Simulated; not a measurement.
# An Al vacancy in wurtzite AlN, 95 atoms, charge −3, part 3 of 4

PAW. The steps go on from the part before.

## (4) Elastic band between the two sites

Input file in.yaml:

```yaml
crystal:
  lattice:
    - [9.341448, 0.000000, 0.000000]
    - [0.000000, 10.786575, 0.000000]
    - [0.000000, 0.000000, 9.967057]
  atoms:
    - { symbol: Al, position: [0.168054, 0.084982, 0.251060] }
    - { symbol: Al, position: [0.167045, 0.084148, 0.747904] }
    - { symbol: Al, position: [0.000387, 0.335384, 0.251919] }
    - { symbol: Al, position: [0.000390, 0.334736, 0.746733] }
    # ... 2 atom lines left out here ...
    - { symbol: Al, position: [0.336337, 0.334735, 0.251885] }
    - { symbol: Al, position: [0.335800, 0.334399, 0.745570] }
    # ... 6 atom lines left out here ...
    - { symbol: Al, position: [0.664466, 0.334759, 0.251861] }
    - { symbol: Al, position: [0.664971, 0.334405, 0.745620] }
    - { symbol: Al, position: [0.500420, 0.581162, 0.251539] }
    # ... 41 atom lines left out here ...
    - { symbol: N, position: [0.500376, 0.416967, 0.720570] }
    # ... 18 atom lines left out here ...
    - { symbol: N, position: [0.317827, 0.324443, 0.432146] }
    # ... 7 atom lines left out here ...
    - { symbol: N, position: [0.683094, 0.324423, 0.432135] }
    # ... 1 atom line left out here ...
    - { symbol: N, position: [0.500423, 0.602414, 0.431648] }
    # ... 7 atom lines left out here ...
  symmetry: { detect: false }
kpoints:
  mp_grid: { grid: [1, 1, 1], shift: [0.25, 0.25, 0.25] }
hamiltonian:
  xc: pbesol
total_charge: -3
scf:
  occupations: { method: fermi_dirac, width: 0.01 }
neb:
  images: 5
  f_tol: 0.06
  max_iterations: 90
  relax_end_points: true
  final_atoms:
    - { symbol: Al, position: [0.168054, 0.084982, 0.251060] }
    - { symbol: Al, position: [0.167045, 0.084148, 0.747904] }
    - { symbol: Al, position: [0.000387, 0.335384, 0.251919] }
    - { symbol: Al, position: [0.000390, 0.334736, 0.746733] }
    # ... 2 atom lines left out here ...
    - { symbol: Al, position: [0.500000, 0.416670, 0.498500] }
    - { symbol: Al, position: [0.335800, 0.334399, 0.745570] }
    # ... 6 atom lines left out here ...
    - { symbol: Al, position: [0.664466, 0.334759, 0.251861] }
    - { symbol: Al, position: [0.664971, 0.334405, 0.745620] }
    - { symbol: Al, position: [0.500420, 0.581162, 0.251539] }
    # ... 41 atom lines left out here ...
    - { symbol: N, position: [0.500376, 0.416967, 0.720570] }
    # ... 18 atom lines left out here ...
    - { symbol: N, position: [0.317827, 0.324443, 0.432146] }
    # ... 7 atom lines left out here ...
    - { symbol: N, position: [0.683094, 0.324423, 0.432135] }
    # ... 1 atom line left out here ...
    - { symbol: N, position: [0.500423, 0.602414, 0.431648] }
    # ... 7 atom lines left out here ...
```

Run with:

```sh
dft run in.yaml --threads 4 --pin off --max-ram 42750MiB --runs-dir r --events-out ev --progress --plain --backend cuda --devices 0, --max-vram 37GiB
```

Standard output:

```text
Pseudopotentials: kind: paw
Functional definition: PBEsol
  exchange = pbesol_x
  correlation = pbesol_c
parallel-image band execution: 3 concurrent image workers
NEB image 0
Crystal: 95 atoms, lattice volume = 1004.303 Å³
Basis set: ecut = 420 eV, 19611 PW (Γ), exchange–correlation on 128×150×144 points (8 copies of the dense FFT grid, shifted against one another)
Bands: 287, of which v1, the nominal top of the filled ones, is band 192 counted from 1 (191 counted from 0)
Symmetry: 1 space group operations
k-points: 1
Non-local potential: Al, projectors of the file, l = 0: 2, l = 1: 2, l = 2: 1
Non-local potential: N, projectors of the file, l = 0: 2, l = 1: 2, l = 2: 1
PAW form: soft (Blöchl's): semilocal exchange-correlation on the pseudo side does not see the compensation charge
PAW frozen core: Al, regenerated for the run's functional, and the local potential with it (the file was generated under x = pbe(κ = 0.804, μ = 0.2195149727645171), c = pbe(β = 0.06672455060314922))
PAW frozen core: N, regenerated for the run's functional, and the local potential with it (the file was generated under x = pbe(κ = 0.804, μ = 0.2195149727645171), c = pbe(β = 0.06672455060314922))
PAW one-centre angular grid: Al, 110 points (default); XC on 64 Gauss nodes
PAW one-centre angular grid: N, 110 points (default); XC on 64 Gauss nodes
Initial density: superposition of atomic densities (neutral atoms scaled as one to the charged cell's electrons: chi_scale 0, normalization atom), corrected by the library's trained network
Initial wavefunctions: pseudopotential atomic-orbital guess
Functional: x = pbesol(κ = 0.804, μ = 0.12345679012345678), c = pbesol(β = 0.046)
SCF iter   1: F=—  HF=-42929.770386 eV  |F-HF|=—  |Δ(HF+E_count)|=         —  Δρ=2.01e-2  dr2=4.70e0  ethr=1.77e-3  ⟨swp⟩=6.0  Hψ=1307  notcnv=0  defer=42
preconditioner: auto → Resta (q_TF=auto, 2.324 Å⁻¹)  ε∞=4.2  [insulator: Δε(μ)=4.025 eV  Ē_g=12.865 eV  σ=0.010 eV  W_gap=1.00  n_scr=218 (ndim 8)  ℏωp=23.0 eV  f_vac=0.000  D(μ)=0.00/eV (n_scr^D=0)  ε∞_Penn≈4.2]
SCF iter   2: F=—  HF=-42928.424960 eV  |F-HF|=—  |Δ(HF+E_count)|=    1.35e0  Δρ=3.69e-3  dr2=1.96e-1  ethr=1.22e-3  ⟨swp⟩=3.0  Hψ=524  notcnv=0  defer=86
SCF iter   3: F=—  HF=-42928.385213 eV  |F-HF|=—  |Δ(HF+E_count)|=   3.97e-2  Δρ=1.83e-3  dr2=5.66e-2  ethr=5.11e-5  ⟨swp⟩=2.0  Hψ=357  notcnv=0  defer=86
SCF iter   4: F=—  HF=-42928.369563 eV  |F-HF|=—  |Δ(HF+E_count)|=   1.56e-2  Δρ=8.02e-4  dr2=6.29e-3  ethr=1.47e-5  ⟨swp⟩=3.0  Hψ=360  notcnv=0  defer=86
SCF iter   5: F=—  HF=-42928.368980 eV  |F-HF|=—  |Δ(HF+E_count)|=   5.83e-4  Δρ=2.31e-4  dr2=7.13e-4  ethr=1.64e-6  ⟨swp⟩=3.0  Hψ=480  notcnv=0  defer=86
SCF iter   6: F=—  HF=-42928.368608 eV  |F-HF|=—  |Δ(HF+E_count)|=   3.72e-4  Δρ=5.73e-5  dr2=4.05e-5  ethr=1.86e-7  ⟨swp⟩=2.0  Hψ=349  notcnv=0  defer=86
SCF iter   7: F=—  HF=-42928.367121 eV  |F-HF|=—  |Δ(HF+E_count)|=   1.49e-3  Δρ=3.35e-5  dr2=1.19e-5  ethr=1.06e-8  ⟨swp⟩=2.0  Hψ=393  notcnv=0  defer=86
SCF iter   8: F=—  HF=-42928.367120 eV  |F-HF|=—  |Δ(HF+E_count)|=   9.60e-7  Δρ=7.65e-6  dr2=6.66e-7  ethr=3.10e-9  ⟨swp⟩=2.0  Hψ=364  notcnv=0  defer=86
SCF iter   9: F=-42928.367120 eV  HF=-42928.367120 eV  |F-HF|=4.13e-8  |Δ(HF+E_count)|=   5.00e-7  Δρ=2.89e-6  dr2=8.66e-8  ethr=2.60e-11  ⟨swp⟩=5.0  Hψ=868  notcnv=0
SCF 1 converged in 9 iterations: F = -42928.367120 eV  dr2 = 8.66e-8
NSCF: frozen V_eff on 1 k-points
NEB image 6
SCF iter   1: F=—  HF=-42926.064740 eV  |F-HF|=—  |Δ(HF+E_count)|=         —  Δρ=2.36e-2  dr2=8.05e0  ethr=1.77e-3  ⟨swp⟩=6.0  Hψ=1300  notcnv=0  defer=42
preconditioner: auto → Resta (q_TF=auto, 2.324 Å⁻¹)  ε∞=4.2  [insulator: Δε(μ)=2.918 eV  Ē_g=12.781 eV  σ=0.010 eV  W_gap=1.00  n_scr=218 (ndim 8)  ℏωp=23.0 eV  f_vac=0.000  D(μ)=0.00/eV (n_scr^D=0)  ε∞_Penn≈4.2]
SCF iter   2: F=—  HF=-42924.317148 eV  |F-HF|=—  |Δ(HF+E_count)|=    1.75e0  Δρ=8.42e-3  dr2=1.85e0  ethr=1.77e-3  ⟨swp⟩=3.0  Hψ=456  notcnv=0  defer=88
SCF iter   3: F=—  HF=-42923.843432 eV  |F-HF|=—  |Δ(HF+E_count)|=   4.74e-1  Δρ=2.03e-3  dr2=1.99e-1  ethr=4.81e-4  ⟨swp⟩=2.0  Hψ=345  notcnv=0  defer=91
SCF iter   4: F=—  HF=-42923.782260 eV  |F-HF|=—  |Δ(HF+E_count)|=   6.12e-2  Δρ=5.36e-4  dr2=4.55e-3  ethr=5.18e-5  ⟨swp⟩=3.0  Hψ=347  notcnv=0  defer=90
SCF iter   5: F=—  HF=-42923.781335 eV  |F-HF|=—  |Δ(HF+E_count)|=   9.25e-4  Δρ=1.01e-4  dr2=1.27e-4  ethr=1.19e-6  ⟨swp⟩=2.0  Hψ=350  notcnv=0  defer=90
SCF iter   6: F=—  HF=-42923.781656 eV  |F-HF|=—  |Δ(HF+E_count)|=   3.21e-4  Δρ=2.94e-5  dr2=1.20e-5  ethr=3.30e-8  ⟨swp⟩=2.0  Hψ=386  notcnv=0  defer=90
SCF iter   7: F=—  HF=-42923.779994 eV  |F-HF|=—  |Δ(HF+E_count)|=   1.66e-3  Δρ=1.18e-5  dr2=1.53e-6  ethr=3.13e-9  ⟨swp⟩=2.0  Hψ=389  notcnv=0  defer=90
SCF iter   8: F=-42923.779993 eV  HF=-42923.779993 eV  |F-HF|=3.89e-8  |Δ(HF+E_count)|=   3.39e-7  Δρ=2.32e-6  dr2=7.11e-8  ethr=2.60e-11  ⟨swp⟩=3.0  Hψ=1030  notcnv=0
SCF 2 converged in 8 iterations: F = -42923.779993 eV  dr2 = 7.11e-8
NSCF: frozen V_eff on 1 k-points
NEB end point (image 0): max|allowed force component| = 2.350e-2 eV/Å (the criterion of neb.relax_end_points is 1.200e-2)
NEB end point (image 6): max|allowed force component| = 3.613e0 eV/Å (the criterion of neb.relax_end_points is 1.200e-2)
NEB image 0, for its relaxation
Initial density: handed on by an earlier stage of this run
Initial wavefunctions: those handed on with the density
[... from here the SCF cycle lines were not kept, up to the last twenty ...]
preconditioner: auto → Resta (q_TF=auto, 2.324 Å⁻¹)  ε∞=4.1  [insulator: Δε(μ)=3.490 eV  Ē_g=12.983 eV  σ=0.010 eV  W_gap=1.00  n_scr=218 (ndim 8)  ℏωp=23.0 eV  f_vac=0.000  D(μ)=0.00/eV (n_scr^D=0)  ε∞_Penn≈4.1]
NEB image 0, for its relaxation
preconditioner: auto → Resta (q_TF=auto, 2.324 Å⁻¹)  ε∞=4.1  [insulator: Δε(μ)=3.492 eV  Ē_g=12.983 eV  σ=0.010 eV  W_gap=1.00  n_scr=218 (ndim 8)  ℏωp=23.0 eV  f_vac=0.000  D(μ)=0.00/eV (n_scr^D=0)  ε∞_Penn≈4.1]
NEB image 0, for its relaxation
NEB image 0, for its relaxation
preconditioner: auto → Resta (q_TF=auto, 2.324 Å⁻¹)  ε∞=4.1  [insulator: Δε(μ)=3.495 eV  Ē_g=12.983 eV  σ=0.010 eV  W_gap=1.00  n_scr=218 (ndim 8)  ℏωp=23.0 eV  f_vac=0.000  D(μ)=0.00/eV (n_scr^D=0)  ε∞_Penn≈4.1]
NEB image 0
preconditioner: auto → Resta (q_TF=auto, 2.324 Å⁻¹)  ε∞=4.1  [insulator: Δε(μ)=3.494 eV  Ē_g=12.983 eV  σ=0.010 eV  W_gap=1.00  n_scr=218 (ndim 8)  ℏωp=23.0 eV  f_vac=0.000  D(μ)=0.00/eV (n_scr^D=0)  ε∞_Penn≈4.1]
NSCF: frozen V_eff on 1 k-points
NEB end point (image 0): relaxed in 18 SCF iterations, 0.000360 eV lower, largest move of an atom 0.006 Å; not tested for a saddle point
NEB image 6, for its relaxation
preconditioner: auto → Resta (q_TF=auto, 2.324 Å⁻¹)  ε∞=4.2  [insulator: Δε(μ)=1.583 eV  Ē_g=12.880 eV  σ=0.010 eV  W_gap=1.00  n_scr=218 (ndim 8)  ℏωp=23.0 eV  f_vac=0.000  D(μ)=0.00/eV (n_scr^D=0)  ε∞_Penn≈4.2]
NEB image 6, for its relaxation
preconditioner: auto → Resta (q_TF=auto, 2.324 Å⁻¹)  ε∞=4.1  [insulator: Δε(μ)=2.966 eV  Ē_g=12.952 eV  σ=0.010 eV  W_gap=1.00  n_scr=218 (ndim 8)  ℏωp=23.0 eV  f_vac=0.000  D(μ)=0.00/eV (n_scr^D=0)  ε∞_Penn≈4.1]
NEB image 6, for its relaxation
preconditioner: auto → Resta (q_TF=auto, 2.324 Å⁻¹)  ε∞=4.1  [insulator: Δε(μ)=3.503 eV  Ē_g=12.986 eV  σ=0.010 eV  W_gap=1.00  n_scr=218 (ndim 8)  ℏωp=23.0 eV  f_vac=0.000  D(μ)=0.00/eV (n_scr^D=0)  ε∞_Penn≈4.1]
NEB image 6, for its relaxation
preconditioner: auto → Resta (q_TF=auto, 2.324 Å⁻¹)  ε∞=4.1  [insulator: Δε(μ)=3.483 eV  Ē_g=12.989 eV  σ=0.010 eV  W_gap=1.00  n_scr=218 (ndim 8)  ℏωp=23.0 eV  f_vac=0.000  D(μ)=0.00/eV (n_scr^D=0)  ε∞_Penn≈4.1]
NEB image 6, for its relaxation
preconditioner: auto → Resta (q_TF=auto, 2.324 Å⁻¹)  ε∞=4.1  [insulator: Δε(μ)=3.503 eV  Ē_g=12.984 eV  σ=0.010 eV  W_gap=1.00  n_scr=218 (ndim 8)  ℏωp=23.0 eV  f_vac=0.000  D(μ)=0.00/eV (n_scr^D=0)  ε∞_Penn≈4.1]
NEB image 6, for its relaxation
preconditioner: auto → Resta (q_TF=auto, 2.324 Å⁻¹)  ε∞=4.1  [insulator: Δε(μ)=3.491 eV  Ē_g=12.984 eV  σ=0.010 eV  W_gap=1.00  n_scr=218 (ndim 8)  ℏωp=23.0 eV  f_vac=0.000  D(μ)=0.00/eV (n_scr^D=0)  ε∞_Penn≈4.1]
NEB image 6
preconditioner: auto → Resta (q_TF=auto, 2.324 Å⁻¹)  ε∞=4.1  [insulator: Δε(μ)=3.493 eV  Ē_g=12.983 eV  σ=0.010 eV  W_gap=1.00  n_scr=218 (ndim 8)  ℏωp=23.0 eV  f_vac=0.000  D(μ)=0.00/eV (n_scr^D=0)  ε∞_Penn≈4.1]
NSCF: frozen V_eff on 1 k-points
NEB end point (image 6): relaxed in 44 SCF iterations, 4.585996 eV lower, largest move of an atom 0.426 Å; not tested for a saddle point
NEB image 1
preconditioner: auto → Resta (q_TF=auto, 2.324 Å⁻¹)  ε∞=4.2  [insulator: Δε(μ)=3.871 eV  Ē_g=12.849 eV  σ=0.010 eV  W_gap=1.00  n_scr=218 (ndim 8)  ℏωp=23.0 eV  f_vac=0.000  D(μ)=0.00/eV (n_scr^D=0)  ε∞_Penn≈4.2]
NEB image 2
preconditioner: auto → Resta (q_TF=auto, 2.324 Å⁻¹)  ε∞=4.2  [insulator: Δε(μ)=3.285 eV  Ē_g=12.827 eV  σ=0.010 eV  W_gap=1.00  n_scr=218 (ndim 8)  ℏωp=23.0 eV  f_vac=0.000  D(μ)=0.00/eV (n_scr^D=0)  ε∞_Penn≈4.2]
NEB image 3
preconditioner: auto → Resta (q_TF=auto, 2.324 Å⁻¹)  ε∞=4.2  [insulator: Δε(μ)=3.147 eV  Ē_g=12.826 eV  σ=0.010 eV  W_gap=1.00  n_scr=218 (ndim 8)  ℏωp=23.0 eV  f_vac=0.000  D(μ)=0.00/eV (n_scr^D=0)  ε∞_Penn≈4.2]
NEB image 4
preconditioner: auto → Resta (q_TF=auto, 2.324 Å⁻¹)  ε∞=4.2  [insulator: Δε(μ)=3.592 eV  Ē_g=12.835 eV  σ=0.010 eV  W_gap=1.00  n_scr=218 (ndim 8)  ℏωp=23.0 eV  f_vac=0.000  D(μ)=0.00/eV (n_scr^D=0)  ε∞_Penn≈4.2]
NEB image 5
preconditioner: auto → Resta (q_TF=auto, 2.324 Å⁻¹)  ε∞=4.2  [insulator: Δε(μ)=3.987 eV  Ē_g=12.851 eV  σ=0.010 eV  W_gap=1.00  n_scr=218 (ndim 8)  ℏωp=23.0 eV  f_vac=0.000  D(μ)=0.00/eV (n_scr^D=0)  ε∞_Penn≈4.2]
NEB iter   1: max|band force component| = 3.270e1 eV/Å  barrier→ = 10.5277 eV  barrier← = 10.5262 eV  Δτ_max = 0.1544 Å  (66 SCF iters)
[... from here on, the SCF cycles and remarks between the steps are left out ...]
NEB iter   2: max|band force component| = 1.087e1 eV/Å  barrier→ = 3.9473 eV  barrier← = 3.9458 eV  Δτ_max = 0.1529 Å  (41 SCF iters)
NEB iter   3: max|band force component| = 5.218e0 eV/Å  barrier→ = 2.5395 eV  barrier← = 2.5380 eV  Δτ_max = 0.0798 Å  (40 SCF iters)
NEB iter   4: max|band force component| = 2.286e0 eV/Å  barrier→ = 2.2470 eV  barrier← = 2.2455 eV  Δτ_max = 0.0420 Å  (36 SCF iters)
NEB iter   5: max|band force component| = 9.902e-1 eV/Å  barrier→ = 2.1740 eV  barrier← = 2.1725 eV  Δτ_max = 0.0403 Å  (34 SCF iters)
NEB iter   6: max|band force component| = 9.700e-1 eV/Å  barrier→ = 2.1484 eV  barrier← = 2.1469 eV  CI = image 2  Δτ_max = 0.1844 Å  (32 SCF iters)
NEB iter   7: max|band force component| = 6.504e-1 eV/Å  barrier→ = 2.3104 eV  barrier← = 2.3089 eV  CI = image 2  Δτ_max = 0.0407 Å  (36 SCF iters)
NEB iter   8: max|band force component| = 4.818e-1 eV/Å  barrier→ = 2.3066 eV  barrier← = 2.3051 eV  CI = image 2  Δτ_max = 0.0242 Å  (33 SCF iters)
NEB iter   9: max|band force component| = 8.191e-2 eV/Å  barrier→ = 2.3058 eV  barrier← = 2.3043 eV  CI = image 2  Δτ_max = 0.0051 Å  (30 SCF iters)
NEB iter  10: max|band force component| = 2.522e-2 eV/Å  barrier→ = 2.3056 eV  barrier← = 2.3041 eV  CI = image 2  Δτ_max = 0.0000 Å  (335 SCF iters)
SCF converged after 6 iterations
Free energy (F): -42926.061903 eV
Harris-Foulkes:  -42926.061903 eV  (|F-HF|=4.87e-10)
Internal energy: -42926.061903 eV  (E = F + TS)
E sigma→0 (E₀):  -42926.061903 eV
Fermi energy:    9.783162 eV
--- Per-component energies (eV) ---
  E_band       = 633.313201
  E_kinetic    = 7634.406799
  E_local      = -10883.716026  (includes V_loc(G=0)·N_el)
  E_nonlocal   = 2671.876315
  E_hartree    = 3745.299853
  E_xc         = -4818.800934
  E_vxc        = -5161.268865  (∫ρ·V_xc dr)
  E_paw        = -27280.730206  (= ΣΔE_a)
  E_vpaw       = -1118.588202  (= ΣTr[D̂ρ^β])
  E_aug_tail   = 0.004511  (compensation charges beyond the density's cutoff)
  E_ewald      = -13996.650493
  E_core_change = 2.248278  (= ΣΔE_core)
  E_smearing   = -0.000000  (= −TS)
  E_closure    = -0.000000  (closes the sum)
  E_deformation_potential = -50.694661  (in the stress; not in F)
  Σ components = -42926.061903   (vs F -42926.061903, Δ=0.00e0)
--- Forces (eV/Å), atoms counted from 1 ---
  atom   1  Al     0.00036438    -0.00010729    -0.00349026
  atom   2  Al    -0.00002831    -0.00014932     0.00204201
[... 4 atoms left out ...]
  atom   7  Al     0.01434900    -0.00863362    -0.00183076
  atom   8  Al     0.00067631     0.00077708    -0.00172441
[... 6 atoms left out ...]
  atom  15  Al     0.00282654     0.00223982    -0.00604537
  atom  16  Al     0.00084253    -0.00151101    -0.00221411
  atom  17  Al    -0.00009059    -0.00034610    -0.00164319
[... 9 atoms left out ...]
  atom  27  Al    -0.00655475    -0.00548406     0.00410268
[... 1 atom left out ...]
  atom  29  Al    -0.00723142    -0.00392904     0.00555842
[... 5 atoms left out ...]
  atom  35  Al     0.00003423     0.00005593    -0.00794525
[... 16 atoms left out ...]
  atom  52  N     -0.00788826    -0.00121339    -0.00068982
[... 5 atoms left out ...]
  atom  58  N     -0.00718019     0.00101665     0.00154252
  atom  59  N      0.00183721     0.00014091     0.00375990
[... 18 atoms left out ...]
  atom  78  N      0.00253213     0.01147506    -0.01010172
[... 7 atoms left out ...]
  atom  86  N     -0.00234396    -0.00052511     0.00354370
[... 1 atom left out ...]
  atom  88  N      0.00205049     0.00516585     0.00514785
[... 7 atoms left out ...]
  max |Σ_I F_I| component: 4.39e-5 eV/Å
--- Band table (eV) ---
  k-point 0: bands = [... 180 lower levels ..., "6.3607", "6.3821", "6.4544", "6.4885", "6.5415", "6.6121", "6.7312", "6.9065", "7.3337", "7.4235", "7.5917", "7.9975", "11.5688", "11.7979", "11.9494", "11.9934", "12.0894", "12.1617", "12.2278", "12.3132", "12.4108", "12.4960", "12.5716", "12.6545", ... 83 higher levels ...]
--- NEB band (7 images, 10 band iterations, 683 SCF iterations, 62 more in tests of the images' electronic states and relaxations of end points) ---
  forward barrier  = 2.305578 eV
  backward barrier = 2.304086 eV
  lagrangian_above_aufbau_ev (what the smearing adds, to first order; not taken off the barriers): saddle image -0.000000 eV, end points -0.000000 and -0.000000 eV
  climbing image's point = a first-order saddle point (lowest curvatures found: -6.80 and 0.14 eV/Å²)
  energies are F+E_penalty+E_count in eV, relative to image 0
  image     s (Å)  Δ vs image 0  max|band force component| (eV/Å)
      0    0.0000      0.000000                                 —
      1    0.7141      0.926930                          4.887e-3
  *   2    1.4282      2.305578                          1.202e-2
      3    1.9869      1.512867                          2.522e-2
      4    2.5455      0.788655                          2.251e-2
      5    3.1039      0.517867                          6.570e-3
      6    3.6623      0.001492                                 —
  saddle-point geometry (image 2):
  cell:  # Å, volume = 1004.3029 Å³
    - [9.341448, 0.0, 0.0]
    - [0.0, 10.786575, 0.0]
    - [0.0, 0.0, 9.967057]
  atoms:
    - { symbol: Al, position: [0.1732498255564782, 0.08792356533320715, 0.25026556029254] }
    - { symbol: Al, position: [0.1662233842996552, 0.0828272918332112, 0.7513992922467148] }
[... 4 atoms left out ...]
    - { symbol: Al, position: [0.41606356208560946, 0.3757521674348951, 0.33018439318681775] }
    - { symbol: Al, position: [0.33346015592063116, 0.3335598589653624, 0.7403966631997713] }
[... 6 atoms left out ...]
    - { symbol: Al, position: [0.67898369927536, 0.33268487425598137, 0.23940909476272654] }
    - { symbol: Al, position: [0.663389073759211, 0.3336822157463585, 0.7491762192127539] }
    - { symbol: Al, position: [0.5053728758419547, 0.5929238558363663, 0.23844425937697303] }
[... 41 atoms left out ...]
    - { symbol: N, position: [0.5001046057844325, 0.41697381639332987, 0.7220884169134048] }
[... 18 atoms left out ...]
    - { symbol: N, position: [0.31660079711282263, 0.32551700871148576, 0.46800976414710554] }
[... 7 atoms left out ...]
    - { symbol: N, position: [0.6636656921618402, 0.32650275485829766, 0.42348465303546595] }
[... 1 atom left out ...]
    - { symbol: N, position: [0.4928038268549755, 0.5875335086364488, 0.4228232398822159] }
[... 7 atoms left out; the next input holds them all, rounded ...]
```

It took 2 min on 1 × NVIDIA H100 80GB HBM3 with 4 threads of AMD EPYC 7R13, shared host; peak host memory 2 GiB.

The converged band, image by image:

| image | path (Å) | energy (eV) | Al7: x | y | z (Å) |
| --- | --- | --- | --- | --- | --- |
| 0 | 0.00 | 0.000 | 3.142 | 3.611 | 2.511 |
| 1 | 0.71 | 0.927 | 3.446 | 3.794 | 2.862 |
| 2 | 1.43 | 2.306 | 3.887 | 4.053 | 3.291 |
| 3 | 1.99 | 1.513 | 4.232 | 4.247 | 3.643 |
| 4 | 2.55 | 0.789 | 4.484 | 4.395 | 3.998 |
| 5 | 3.10 | 0.518 | 4.581 | 4.449 | 4.481 |
| 6 | 3.66 | 0.001 | 4.656 | 4.488 | 4.938 |

At the highest image the nearest atoms to Al7 are N78 at 1.74 Å, N58 at 1.84 Å, N86 at 2.55 Å, N88 at 2.57 Å, Al17 at 2.65 Å.

The barrier read from these images is 2.31 eV, at the single k point (¼, ¼, ¼) in a cell of 95 atoms.

(Continued in part 4 of 4.)
